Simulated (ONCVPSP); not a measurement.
**Pt: generating and testing an ONCV potential**

Task: generate the file, and judge it by its errors in other configurations, its logarithmic derivatives, its ghosts and its cutoff.

Method: ONCVPSP 4.0.1.1 (patched build), PBE, scalar-relativistic.

## (1) Settings

Typed settings, in words:

```
element                 : platinum (Pt, Z = 78)
type                    : optimised norm-conserving Vanderbilt (ONCV)
frozen core             : [Kr] 4d10 4f14
valence charge          : 18
reference configuration : 5s2 5p6 5d8 (charge +2)
partial waves           : 5s: rc 1.05 bohr, ncon 3, nbas 7, qcut 7.7 1/bohr, 3 projectors, debl 3.6 Ha; 5p: rc 1.40 bohr, ncon 3, nbas 7, qcut 9.5 1/bohr, 1 projector; 5d: rc 2.40 bohr, ncon 4, nbas 9, qcut 7.5 1/bohr, 2 projectors, debl 1.4 Ha
local potential         : polynomial inside 1.00 bohr (lpopt 5, dvloc0 2 Ha)
core correction         : polynomial model core, fcfact 0.3
```

## (2) Generation

Input file Pt.dat:

```
# ATOM AND REFERENCE CONFIGURATION
# atsym  z   nc   nv     iexc    psfile
  Pt 78.00   10    3        4      upf
#
#   n    l    f
    1    0    2.00
    2    0    2.00
    2    1    6.00
    3    0    2.00
    3    1    6.00
    3    2   10.00
    4    0    2.00
    4    1    6.00
    4    2   10.00
    4    3   14.00
    5    0    2.00
    5    1    6.00
    5    2    8.00
#
# PSEUDOPOTENTIAL AND OPTIMIZATION
# lmax
    2
#
#   l,   rc,      ep,       ncon, nbas, qcut
    0    1.05    0.00    3    7    7.70
    1    1.40    0.00    3    7    9.50
    2    2.40    0.00    4    9    7.50
#
# LOCAL POTENTIAL
# lloc, lpopt,  rc(5),   dvloc0
    4    5    1.00    2.00
#
# VANDERBILT-KLEINMAN-BYLANDER PROJECTORs
# l, nproj, debl
    0    3    3.60
    1    1    0.90
    2    2    1.40
#
# MODEL CORE CHARGE
# icmod, fcfact, rcfact
    1    0.30    0.00
#
# LOG DERIVATIVE ANALYSIS
# epsh1, epsh2, depsh
   -6.00    5.00    0.04
#
# OUTPUT GRID
# rlmax, drl
    6.00    0.01
#
# TEST CONFIGURATIONS
# ncnf
    4
# nvcnf
#   n    l    f
    4
    5    0    2.00
    5    1    6.00
    5    2    9.00
    6    0    1.00
#
    3
    5    0    2.00
    5    1    6.00
    5    2    9.00
#
    3
    5    0    2.00
    5    1    6.00
    5    2    7.00
#
    4
    5    0    2.00
    5    1    6.00
    5    2    8.00
    6    0    1.00
#
```

The run is started by

```sh
$ oncvpsp.x < Pt.dat > Pt.out
```

What the program wrote to Pt.out (without the consistency checks and plot data):

```text
ONCVPSP  (Optimized Norm-Conservinng Vanderbilt PSeudopotential)
scalar-relativistic version 4.0.1.1, modified

#   n    l    f        energy (Ha)
    1    0    2.00    -2.8833645E+03
    2    0    2.00    -5.0715874E+02
    2    1    6.00    -4.3956215E+02
    3    0    2.00    -1.1971931E+02
    3    1    6.00    -1.0003817E+02
    3    2   10.00    -7.8717014E+01
    4    0    2.00    -2.6332953E+01
    4    1    6.00    -1.9880081E+01
    4    2   10.00    -1.2048652E+01
    4    3   14.00    -3.3477511E+00
    5    0    2.00    -4.5116062E+00
    5    1    6.00    -2.8239775E+00
    5    2    8.00    -9.5099938E-01

Reference configufation results
  iterations    23
  all-electron total energy (Ha)   -1.84124439D+04

Begin loop to  construct optimized pseudo wave functions
and semi-local pseudopoentials for all angular momenta

WARNING wellstate: negative energy specified for n= 6 l=  0
WARNING scattering state with energy  0.25000000
WARNING will be used for the first projector

   Wellstate for l =  0  n =  7
     eigenvalue =   0.2500
     asymptotic potential =   0.7500
     half-point radius =  3.2810

   Wellstate for l =  0  n =  8
     eigenvalue =   3.8500
     asymptotic potential =   4.3500
     half-point radius =  2.4942

Calculating optimized projector #   1

 for l=   0

    Fraction of norm inside rc  0.661976
    Optimizing pswf for qcut=   7.70 a_B^-1,  ecut=  29.61 Ha
    Residual kinetic energy error=  2.73D-03 Ha

    Energy error per electron        Cutoff
         Ha          eV             Ha
         0.01000     0.27211       25.68
         0.00100     0.02721       60.87
         0.00010     0.00272      153.82

Calculating optimized projector #   2

 for l=   0

    Fraction of norm inside rc  0.023806
    Optimizing pswf for qcut=   7.70 a_B^-1,  ecut=  29.61 Ha
    Residual kinetic energy error=  5.72D-04 Ha

    Energy error per electron        Cutoff
         Ha          eV             Ha
         0.01000     0.27211       20.68
         0.00100     0.02721       27.96
         0.00010     0.00272       50.58
         0.00001     0.00027      124.27

Calculating optimized projector #   3

 for l=   0

    Fraction of norm inside rc  0.019644
    Optimizing pswf for qcut=   7.70 a_B^-1,  ecut=  29.61 Ha
    Residual kinetic energy error=  1.58D-03 Ha

    Energy error per electron        Cutoff
         Ha          eV             Ha
         0.01000     0.27211       23.62
         0.00100     0.02721       31.35
         0.00010     0.00272       78.99
         0.00001     0.00027      185.39

Calculating optimized projector #   1

 for l=   1

    Fraction of norm inside rc  0.810469
    Optimizing pswf for qcut=   9.50 a_B^-1,  ecut=  45.09 Ha
    Residual kinetic energy error=  2.54D-06 Ha

    Energy error per electron        Cutoff
         Ha          eV             Ha
         0.01000     0.27211       23.65
         0.00100     0.02721       31.87
         0.00010     0.00272       37.30
         0.00001     0.00027       42.20

   Wellstate for l =  2  n =  7
     eigenvalue =   0.4490
     asymptotic potential =   0.9490
     half-point radius =  5.5469

Calculating optimized projector #   1

 for l=   2

    Fraction of norm inside rc  0.903196
    Optimizing pswf for qcut=   7.51 a_B^-1,  ecut=  28.17 Ha
    Residual kinetic energy error=  7.14D-09 Ha

    Energy error per electron        Cutoff
         Ha          eV             Ha
         0.01000     0.27211       13.54
         0.00100     0.02721       17.13
         0.00010     0.00272       20.15
         0.00001     0.00027       22.58

Calculating optimized projector #   2

 for l=   2

    Fraction of norm inside rc  0.106657
    Optimizing pswf for qcut=   7.51 a_B^-1,  ecut=  28.17 Ha
    Residual kinetic energy error=  1.02D-08 Ha

    Energy error per electron        Cutoff
         Ha          eV             Ha
         0.01000     0.27211       11.84
         0.00100     0.02721       15.98
         0.00010     0.00272       19.51
         0.00001     0.00027       22.34

Construct Vanderbilt / Kleinmman-Bylander projectors

B matrix Hermiticity error, ll=   0
   1   2   -7.2988E-04
   1   3    1.3170E-03
   2   3    1.4772E-04

  Orthonormal projector coefficients  3.0906E+01  8.6858E+00  2.1061E+00

B matrix Hermiticity error, ll=   2
   1   2   -1.2038E-04

  Orthonormal projector coefficients  5.0657E+00 -2.1777E+00

Model core correction analysis
  based on d2Exc/dn_idn_j

d2excae - all-electron derivatives

   -2.980421D-02   -2.563279D-02   -1.355334D-02
   -2.563282D-02   -2.512211D-02   -1.688123D-02
   -1.355246D-02   -1.687760D-02   -1.874338D-02

d2excps - pseudofunction derivatives with no core correction

   -4.504476D-02   -3.565431D-02   -1.662688D-02
   -3.565522D-02   -3.116503D-02   -1.866065D-02
   -1.662654D-02   -1.865729D-02   -1.971789D-02

rms 2nd derivative error    7.422569E-03

Polynomial model core charge

d2excps - pseudofunction derivatives with core correction

   -2.954335D-02   -2.543030D-02   -1.379518D-02
   -2.543037D-02   -2.442360D-02   -1.679309D-02
   -1.379433D-02   -1.678944D-02   -1.913524D-02

rms 2nd derivative error    3.204216E-04

Pseudoatom total energy -119.293352

Diagnostic tests using Vanderbilt-Kleinman-Bylander pseudopotentials
  1 or more projectors used as specified by nproj input data

   l    rcore       rmatch      e in        delta e   norm test  slope test

   0   1.0558949   1.0879541  -4.5116062   0.0001260   1.0002910   1.0004231
   0   1.0558949   1.0879541   0.2500000   0.0000720   1.0008436   1.0008436
   0   1.0558949   1.0879541   3.8500000   0.0001065   1.0010218   1.0010218

   1   1.4070961   1.4498186  -2.8239775   0.0000017   0.9999932   1.0000198

   2   2.4106937   2.4838875  -0.9509994  -0.0000046   1.0001153   1.0001180
   2   2.4106937   2.4838875   0.4490006   0.0000062   1.0001208   1.0001208

 Testing for bound ghosts
   n   l    E NL Schr. Eq   E Basis Diag.   E Cutoff

   1   0       -4.511480       -4.511510    235.13

   2   1       -2.823976       -2.823968     78.46

   3   2       -0.951004       -0.950996     76.50

 Testing for highly-localized positive-energy ghosts
       l    <radius>/rc     E Basis Diag.   E Cutoff

       0        0.234532       10.675075    235.13  WARNING - GHOST(+)

Test configuration 0

   n   l     f        eae           eps        diff
   1   0  2.0000-2883.36447650
   2   0  2.0000 -507.15873813
   2   1  6.0000 -439.56215014
   3   0  2.0000 -119.71931376
   3   1  6.0000 -100.03816843
   3   2 10.0000  -78.71701409
   4   0  2.0000  -26.33295258
   4   1  6.0000  -19.88008133
   4   2 10.0000  -12.04865177
   4   3 14.0000   -3.34775115
   5   0  2.0000   -4.51160619   -4.51148015    1.26D-04
   5   1  6.0000   -2.82397749   -2.82397579    1.70D-06
   5   2  8.0000   -0.95099938   -0.95100400   -4.62D-06

    Total energies and differences
      AE_ref= -1.84124439D+04  AE_tst= -1.84124439D+04  dif=  0.00D+00
      PS_ref= -1.19293352D+02  PS_tst= -1.19293352D+02  dif=  7.11D-14
      PSP excitation error= -7.11D-14

Test configuration 1

   n   l     f        eae           eps        diff
   1   0  2.0000-2882.58977367
   2   0  2.0000 -506.38549181
   2   1  6.0000 -438.78887724
   3   0  2.0000 -118.94638657
   3   1  6.0000  -99.26524108
   3   2 10.0000  -77.94410828
   4   0  2.0000  -25.56009571
   4   1  6.0000  -19.10726267
   4   2 10.0000  -11.27592159
   4   3 14.0000   -2.57529182
   5   0  2.0000   -3.74179352   -3.74132201    4.72D-04
   5   1  6.0000   -2.05865417   -2.05841501    2.39D-04
   5   2  9.0000   -0.22568882   -0.22574800   -5.92D-05
   6   0  1.0000   -0.20797764   -0.20783573    1.42D-04

    Total energies and differences
      AE_ref= -1.84124439D+04  AE_tst= -1.84135155D+04  dif= -1.07D+00
      PS_ref= -1.19293352D+02  PS_tst= -1.20365132D+02  dif= -1.07D+00
      PSP excitation error=  1.56D-04

Test configuration 2

   n   l     f        eae           eps        diff
   1   0  2.0000-2882.89240984
   2   0  2.0000 -506.68531004
   2   1  6.0000 -439.08875233
   3   0  2.0000 -119.24688898
   3   1  6.0000  -99.56574982
   3   2 10.0000  -78.24436605
   4   0  2.0000  -25.86106209
   4   1  6.0000  -19.40820667
   4   2 10.0000  -11.57675623
   4   3 14.0000   -2.87621042
   5   0  2.0000   -4.04436786   -4.04455215   -1.84D-04
   5   1  6.0000   -2.36315234   -2.36322349   -7.11D-05
   5   2  9.0000   -0.52566799   -0.52580482   -1.37D-04

    Total energies and differences
      AE_ref= -1.84124439D+04  AE_tst= -1.84131776D+04  dif= -7.34D-01
      PS_ref= -1.19293352D+02  PS_tst= -1.20027280D+02  dif= -7.34D-01
      PSP excitation error=  1.89D-04

Test configuration 3

   n   l     f        eae           eps        diff
   1   0  2.0000-2883.90083496
   2   0  2.0000 -507.69692379
   2   1  6.0000 -440.10034570
   3   0  2.0000 -120.25504433
   3   1  6.0000 -100.57389057
   3   2 10.0000  -79.25320425
   4   0  2.0000  -26.86717748
   4   1  6.0000  -20.41421329
   4   2 10.0000  -12.58272502
   4   3 14.0000   -3.88099001
   5   0  2.0000   -5.03602414   -5.03522175    8.02D-04
   5   1  6.0000   -3.33861310   -3.33830578    3.07D-04
   5   2  7.0000   -1.42458938   -1.42401191    5.77D-04

    Total energies and differences
      AE_ref= -1.84124439D+04  AE_tst= -1.84112599D+04  dif=  1.18D+00
      PS_ref= -1.19293352D+02  PS_tst= -1.18109399D+02  dif=  1.18D+00
      PSP excitation error= -1.55D-06

Test configuration 4

   n   l     f        eae           eps        diff
   1   0  2.0000-2883.00783726
   2   0  2.0000 -506.80541931
   2   1  6.0000 -439.20875058
   3   0  2.0000 -119.36567916
   3   1  6.0000  -99.68452733
   3   2 10.0000  -78.36359487
   4   0  2.0000  -25.97908251
   4   1  6.0000  -19.52626521
   4   2 10.0000  -11.69499625
   4   3 14.0000   -2.99417303
   5   0  2.0000   -4.15778823   -4.15678998    9.98D-04
   5   1  6.0000   -2.46965149   -2.46916528    4.86D-04
   5   2  8.0000   -0.60637712   -0.60628137    9.58D-05
   6   0  1.0000   -0.51326509   -0.51316377    1.01D-04

    Total energies and differences
      AE_ref= -1.84124439D+04  AE_tst= -1.84131051D+04  dif= -6.61D-01
      PS_ref= -1.19293352D+02  PS_tst= -1.19954733D+02  dif= -6.61D-01
      PSP excitation error=  1.51D-04
```

Wall time 6.1 s (1 thread of Neoverse-N1, shared host).

The projector energies used in the s channel were -4.512, 0.250, 3.850 Ha; the program set a typed value aside.

All-electron and pseudo partial waves u(r) = r·R(r), from the program's wave files:

| r (bohr) | 5p AE | 5p PS | 5d AE | 5d PS |
| --- | --- | --- | --- | --- |
| 0.120 | 0.3756 | 0.0271 | 0.2707 | 0.0038 |
| 0.240 | -0.1960 | 0.1110 | -0.1911 | 0.0291 |
| 0.360 | -0.5960 | 0.2546 | -0.4192 | 0.0908 |
| 0.480 | -0.2197 | 0.4498 | -0.2449 | 0.1932 |
| 0.600 | 0.3525 | 0.6700 | 0.0747 | 0.3287 |
| 0.720 | 0.7954 | 0.8746 | 0.3789 | 0.4804 |
| 0.840 | 1.0404 | 1.0224 | 0.6109 | 0.6276 |
| 0.960 | 1.1200 | 1.0884 | 0.7632 | 0.7511 |
| 1.080 | 1.0890 | 1.0716 | 0.8476 | 0.8379 |
| 1.200 | 0.9958 | 0.9910 | 0.8804 | 0.8833 |
| 1.320 | 0.8747 | 0.8744 | 0.8770 | 0.8901 |
| 1.440 | 0.7474 | 0.7474 | 0.8496 | 0.8664 |
| 1.560 | 0.6260 | 0.6260 | 0.8070 | 0.8220 |
| 1.680 | 0.5167 | 0.5167 | 0.7558 | 0.7663 |
| 1.800 | 0.4216 | 0.4216 | 0.7004 | 0.7062 |
| 1.920 | 0.3411 | 0.3411 | 0.6437 | 0.6462 |
| 2.040 | 0.2740 | 0.2740 | 0.5877 | 0.5884 |
| 2.160 | 0.2188 | 0.2188 | 0.5337 | 0.5338 |
| 2.280 | 0.1739 | 0.1739 | 0.4825 | 0.4825 |
| 2.400 | 0.1376 | 0.1376 | 0.4347 | 0.4346 |
| 2.520 | 0.1086 | 0.1086 | 0.3904 | 0.3903 |
| 2.640 | 0.0854 | 0.0854 | 0.3496 | 0.3496 |
| 2.760 | 0.0670 | 0.0670 | 0.3124 | 0.3124 |
| 2.880 | 0.0524 | 0.0524 | 0.2786 | 0.2785 |
| 3.000 | 0.0410 | 0.0410 | 0.2480 | 0.2479 |
| 3.120 | 0.0320 | 0.0320 | 0.2204 | 0.2203 |

Densities times 4π (e/bohr³); a dash where the program caps the true core:

| r (bohr) | pseudo valence | true core | model core |
| --- | --- | --- | --- |
| 0.120 | 0.4227 | – | 145.5 |
| 0.360 | 4.946 | – | 122.5 |
| 0.600 | 13.93 | 116.7 | 61.69 |
| 0.840 | 17.42 | 14.56 | 14.22 |
| 1.080 | 12.63 | 2.146 | 2.146 |
| 1.320 | 6.861 | 0.3817 | 0.3817 |
| 1.560 | 3.345 | 0.07676 | 0.07676 |
| 1.800 | 1.599 | 0.01664 | 0.01664 |
| 2.040 | 0.7831 | 0.0038 | 0.0038 |
| 2.280 | 0.3954 | 0.0009008 | 0.0009008 |
| 2.520 | 0.2036 | 0.0002196 | 0.0002196 |
| 2.760 | 0.1061 | 5.472e-05 | 5.472e-05 |
| 3.000 | 0.0558 | 1.392e-05 | 1.392e-05 |

## (3) The configuration tests of the same run

The tests as a table, with energies relative to 5s2 5p6 5d8.

```tsv
valence configuration	charge	ΔE all-electron (eV)	error AE − PS (meV)
5s2 5p6 5d9 6s1	0	-29.160	+4.2
5s2 5p6 5d9	+1	-19.966	+5.1
5s2 5p6 5d7	+3	32.217	0.0
5s2 5p6 5d8 6s1	+1	-17.993	+4.1
```

## (4) Logarithmic derivatives

Taken from the files of the generation run. The phase is arctan(r·R′/R) of the radial function R, unwrapped, with energies in Ha. A pole is an energy at which the radial function vanishes at the test radius. The pseudo phase is shifted by a multiple of π to meet the all-electron one at the reference energy. Levels narrower than the energy grid can be missing from the poles. The last column is the largest difference on the grid between −0.5 and +0.5 Ha.

| channel | radius (bohr) | reference (Ha) | poles AE | poles PS | window around the reference with phases within 0.05 rad (Ha) | largest difference near zero (rad) |
| --- | --- | --- | --- | --- | --- | --- |
| s | 1.07 | -4.51 | 0.55 | 0.55 | the whole range | 0.000 |
| p | 1.42 | -2.82 | -1.25 | -1.31, 4.55 | below 0.4 | 0.055 |
| d | 2.44 | -0.95 | -0.72, 3.00 | -0.72, 3.00 | below 4.8 | 0.000 |

Phases (rad) along the scan:

| E (Ha) | p AE | p PS | s AE | s PS |
| --- | --- | --- | --- | --- |
| -5.96 | 1.110 | 1.104 | -0.683 | -0.683 |
| -5.40 | 0.999 | 0.991 | -0.922 | -0.922 |
| -4.84 | 0.791 | 0.778 | -1.088 | -1.088 |
| -4.28 | 0.327 | 0.306 | -1.204 | -1.204 |
| -3.72 | -0.502 | -0.513 | -1.289 | -1.289 |
| -3.16 | -1.071 | -1.072 | -1.353 | -1.353 |
| -2.60 | -1.326 | -1.326 | -1.404 | -1.404 |
| -2.04 | -1.459 | -1.461 | -1.445 | -1.445 |
| -1.48 | -1.543 | -1.549 | -1.479 | -1.479 |
| -0.92 | -1.605 | -1.617 | -1.508 | -1.508 |
| -0.36 | -1.657 | -1.679 | -1.534 | -1.534 |
| 0.20 | -1.706 | -1.746 | -1.558 | -1.558 |
| 0.76 | -1.756 | -1.835 | -1.579 | -1.579 |
| 1.32 | -1.815 | -1.988 | -1.599 | -1.599 |
| 1.88 | -1.888 | -2.393 | -1.617 | -1.617 |
| 2.44 | -1.991 | -3.624 | -1.636 | -1.636 |
| 3.00 | -2.155 | -4.328 | -1.654 | -1.654 |
| 3.56 | -2.449 | -4.545 | -1.673 | -1.673 |
| 4.12 | -2.984 | -4.654 | -1.692 | -1.692 |
| 4.68 | -3.621 | -4.729 | -1.712 | -1.712 |

## (5) Convergence and ghost test

Read off the output, the cutoffs (Ha) at which the residual kinetic energy of the hardest occupied pseudo-wave falls to 1 and 0.1 mHa per electron: 61 Ha and 154 Ha.

The program's own ghost test: no bound ghost flagged; GHOST(+) flagged for s at 290.5 eV.

Cutoff (Ha) at which the first wave of each channel reaches a given error (Ha per electron):

| error | s | p | d |
| --- | --- | --- | --- |
| 1.0e-02 | 25.7 | 23.7 | 13.5 |
| 3.2e-03 | 29.6 | 28.3 | 15.4 |
| 1.0e-03 | 60.9 | 31.9 | 17.1 |
| 3.2e-04 | 115.8 | 34.8 | 18.7 |
| 1.0e-04 | 153.8 | 37.3 | 20.2 |
| 3.2e-05 | 199.0 | 39.7 | 21.5 |

## (6) Summary of results

| quantity | value |
| --- | --- |
| cutoffs for 1 and 0.1 mHa per electron, occupied waves | 61 Ha and 154 Ha |
| bound ghosts | none found |
| GHOST(+) flags | s at 290 eV |
| largest test error (AE − PS) | +5.1 meV, for 5s2 5p6 5d9 |
| largest phase difference near zero energy, channels read | 0.055 rad |
| rms error of d²Exc/dn², without and with the model core | 7.42 and 0.32 mHa |
| projector energies reset by the program | s: -4.512, 0.250, 3.850 Ha |

**Reading.** By total energies transferability is good: the largest error is 5.1 meV on 20.0 eV, for 5s2 5p6 5d9. By its cutoff, 61 Ha for the looser tolerance, it is hard. The tighter tolerance needs 154 Ha, and converged work needs a cutoff nearer that. At the looser tolerance the 5s wave is the slowest; 5p needs 32 Ha. No bound ghost shows below the valence levels. Of the channels read, p scatters worst near zero energy, by up to 0.06 rad. The program also flags highly localised states, GHOST(+) (s). All of this concerns the isolated atom, not yet a solid.
